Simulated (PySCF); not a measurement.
# SnTe (SMILES [Sn][Te]) at 6 levels

Wanted: a comparison of 6 runs (HF/3-21G, M06-L/def2-TZVPPD, PBE/def2-TZVPPD, PBE0/def2-TZVPPD, TPSS/def2-TZVPPD, revPBE/def2-TZVPPD) of SnTe. Input form: a Python script.

Program for the calculation: PySCF 2.14.0.

2 further runs of the same task are left out: 2 set aside as unsound or not needed.

## Step 1: The molecule

The species is SnTe (2 atoms), meant as a singlet with charge 0. As SMILES, `[Sn][Te]`. The shape comes from GFN2-xTB, which is rough for such elements, and wasn't checked as a minimum.

Bond lengths: Sn1–Te2 2.537 Å.

## Step 2: A single-point energy at HF/3-21G (run 1)

Contents of run.py:

```python
from pyscf import gto, scf

system = gto.M(
    atom=[
    ('Sn', (0.000000, 0.000000, 0.000000)),
    ('Te', (0.000000, 0.000000, 2.536770)),
],
    verbose=3,
    max_memory=1860,
    basis='3-21g',
)

hf = scf.RHF(system)
hf.conv_tol = 1e-10
hf.kernel()
if not hf.converged:
    hf = hf.newton().run(hf.mo_coeff, hf.mo_occ)

e_final = hf.e_tot
print('E(%s) = %.9f' % ('HF', e_final))
```

Command:

```bash
$ OMP_NUM_THREADS=1 python run.py
```

The log of the run:

```text
converged SCF energy = -12579.0259288265
E(HF) = -12579.025928827
```

Run time: 1.1 s. Hardware: 1 thread of Arm Neoverse V1, shared host; peak memory 0.12 GiB.

## Step 3: A single-point energy at M06-L/def2-TZVPPD (core potential) (run 2)

Contents of geometry.xyz:

```xyz
2
SnTe
Sn     0.000000     0.000000     0.000000
Te     0.000000     0.000000     2.536770
```

Contents of input.py:

```python
from pyscf import gto, dft

mol = gto.M(
    atom='geometry.xyz',
    ecp='def2-svp',
    verbose=3,
    basis='def2-tzvppd',
    max_memory=1860,
    spin=0,
)

mf = dft.RKS(mol, xc='m06-l')
mf.conv_tol = 1e-10
mf.grids.level = 5
mf.kernel()
if not mf.converged:
    mf = mf.newton().run(mf.mo_coeff, mf.mo_occ)

energy = mf.e_tot
print(f'total energy: {energy:.8f} hartree')
```

Command:

```bash
$ OMP_NUM_THREADS=1 python input.py
```

The log of the run:

```text
converged SCF energy = -482.712158096452
total energy: -482.71215810 hartree
```

Wall time 58 s (1 thread of Arm Neoverse V1, shared host); peak memory 0.66 GiB.

Run 3 isn't shown in full; the table further down has it.

## Step 4: The energy at PBE0/def2-TZVPPD (core potential) (run 4)

Contents of start.xyz:

```xyz
2
SnTe
Sn     0.000000     0.000000     0.000000
Te     0.000000     0.000000     2.536770
```

Contents of input.py:

```python
from pyscf import gto, dft

system = gto.M(
    atom='start.xyz',
    max_memory=1860,
    basis='def2-tzvppd',
    verbose=4,
    ecp={'Sn': 'def2-svp', 'Te': 'def2-svp'},
)

myscf = dft.RKS(system, xc='pbe0')
myscf.grids.level = 5
myscf.conv_tol = 1e-10
myscf.kernel()
if not myscf.converged:
    myscf = myscf.newton().run(myscf.mo_coeff, myscf.mo_occ)

e_tot = myscf.e_tot
print('E = %.10f Eh' % e_tot)
```

Command:

```bash
$ OMP_NUM_THREADS=1 python input.py
```

The log of the run:

```text
PySCF version 2.14.0

[INPUT] num. atoms = 2
[INPUT] num. electrons = 46
[INPUT] charge = 0
[INPUT] spin (= nelec alpha-beta = 2S) = 0
[INPUT] symmetry False subgroup None
[INPUT] Mole.unit = angstrom
[INPUT] Symbol           X                Y                Z      unit          X                Y                Z       unit  Magmom
[INPUT]  1 Sn     0.000000000000   0.000000000000   0.000000000000 AA    0.000000000000   0.000000000000   0.000000000000 Bohr   0.0
[INPUT]  2 Te     0.000000000000   0.000000000000   2.536770000000 AA    0.000000000000   0.000000000000   4.793800541013 Bohr   0.0

nuclear repulsion = 110.142254664696
number of shells = 37
number of NR pGTOs = 198
number of NR cGTOs = 115
basis = def2-tzvppd
ecp = {'Sn': 'def2-svp', 'Te': 'def2-svp'}

[... 60 lines left out ...]
converged SCF energy = -482.401334616395
E = -482.4013346164 Eh
```

Run time: 26 s. Hardware: 1 thread of Arm Neoverse V1, shared host; peak memory 0.58 GiB.

Run 5 isn't shown in full; the table further down has it.

## Step 5: The energy at revPBE/def2-TZVPPD (core potential) (run 6)

Contents of calc.py:

```python
from pyscf import gto, dft

molecule = gto.Mole()
molecule.atom = 'Sn 0.000000 0.000000 0.000000; Te 0.000000 0.000000 2.536770'
molecule.verbose = 3
molecule.max_memory = 1860
molecule.basis = 'def2-tzvppd'
molecule.ecp = 'def2-svp'
molecule.build()

ks = dft.RKS(molecule)
ks.xc = 'revpbe'
ks.conv_tol = 1e-10
ks.grids.level = 5
ks.kernel()
if not ks.converged:
    ks = ks.newton().run(ks.mo_coeff, ks.mo_occ)

e_final = ks.e_tot
print('Final energy', e_final)
```

Command:

```bash
$ OMP_NUM_THREADS=1 python calc.py
```

The log of the run:

```text
converged SCF energy = -482.482351067659
Final energy -482.4823510676588
```

Run time: 16 s. Hardware: 1 thread of Arm Neoverse V1, shared host; peak memory 0.58 GiB.

## Step 6: Overview of the runs

| run | level | core potential | integration grid | energy (Eh) | dipole moment (D) | HOMO energy (eV) | LUMO energy (eV) | wall time |
| --- | --- | --- | --- | --- | --- | --- | --- | --- |
| 1 | HF/3-21G | – | – | -12579.025929 | 3.63 | -8.51 | -0.33 | 1.1 s |
| 2 | M06-L/def2-TZVPPD (core potential) | def2-svp | 5 | -482.712158 | 2.06 | -5.72 | -2.98 | 58 s |
| 3 | PBE/def2-TZVPPD (core potential) | def2-svp | 5 | -482.382347 | 2.24 | -5.81 | -3.28 | 17 s |
| 4 | PBE0/def2-TZVPPD (core potential) | def2-svp | 5 | -482.401335 | 2.57 | -6.65 | -2.69 | 26 s |
| 5 | TPSS/def2-TZVPPD (core potential) | def2-svp | 5 | -482.197297 | 2.32 | -5.86 | -3.24 | 35 s |
| 6 | revPBE/def2-TZVPPD (core potential) | def2-svp | 5 | -482.482351 | 2.28 | -5.75 | -3.21 | 16 s |

## Step 7: Outcome

| quantity | value |
| --- | --- |
| run 6: total energy | -482.48235 Eh |
| run 6: dipole moment | 2.28 D |
| run 6: HOMO energy | -5.75 eV |
| run 6: LUMO energy | -3.21 eV |
| run 6: HOMO–LUMO gap | 2.54 eV |

**Reading.** The dipole moment (its size) runs from 2.06 D (M06-L/def2-TZVPPD) to 3.63 D (HF/3-21G). The two ends differ in method and basis and core potential. The HOMO–LUMO gap runs from 2.53 eV (PBE/def2-TZVPPD) to 8.18 eV (HF/3-21G). Totals of different functionals can't be ranked against each other. Some runs of one species differ in core potentials or relativity; totals across that change don't compare. In run 1 relativity is left out where basis or elements ask for it. All runs together took 2.5 min, the longest 58 s.
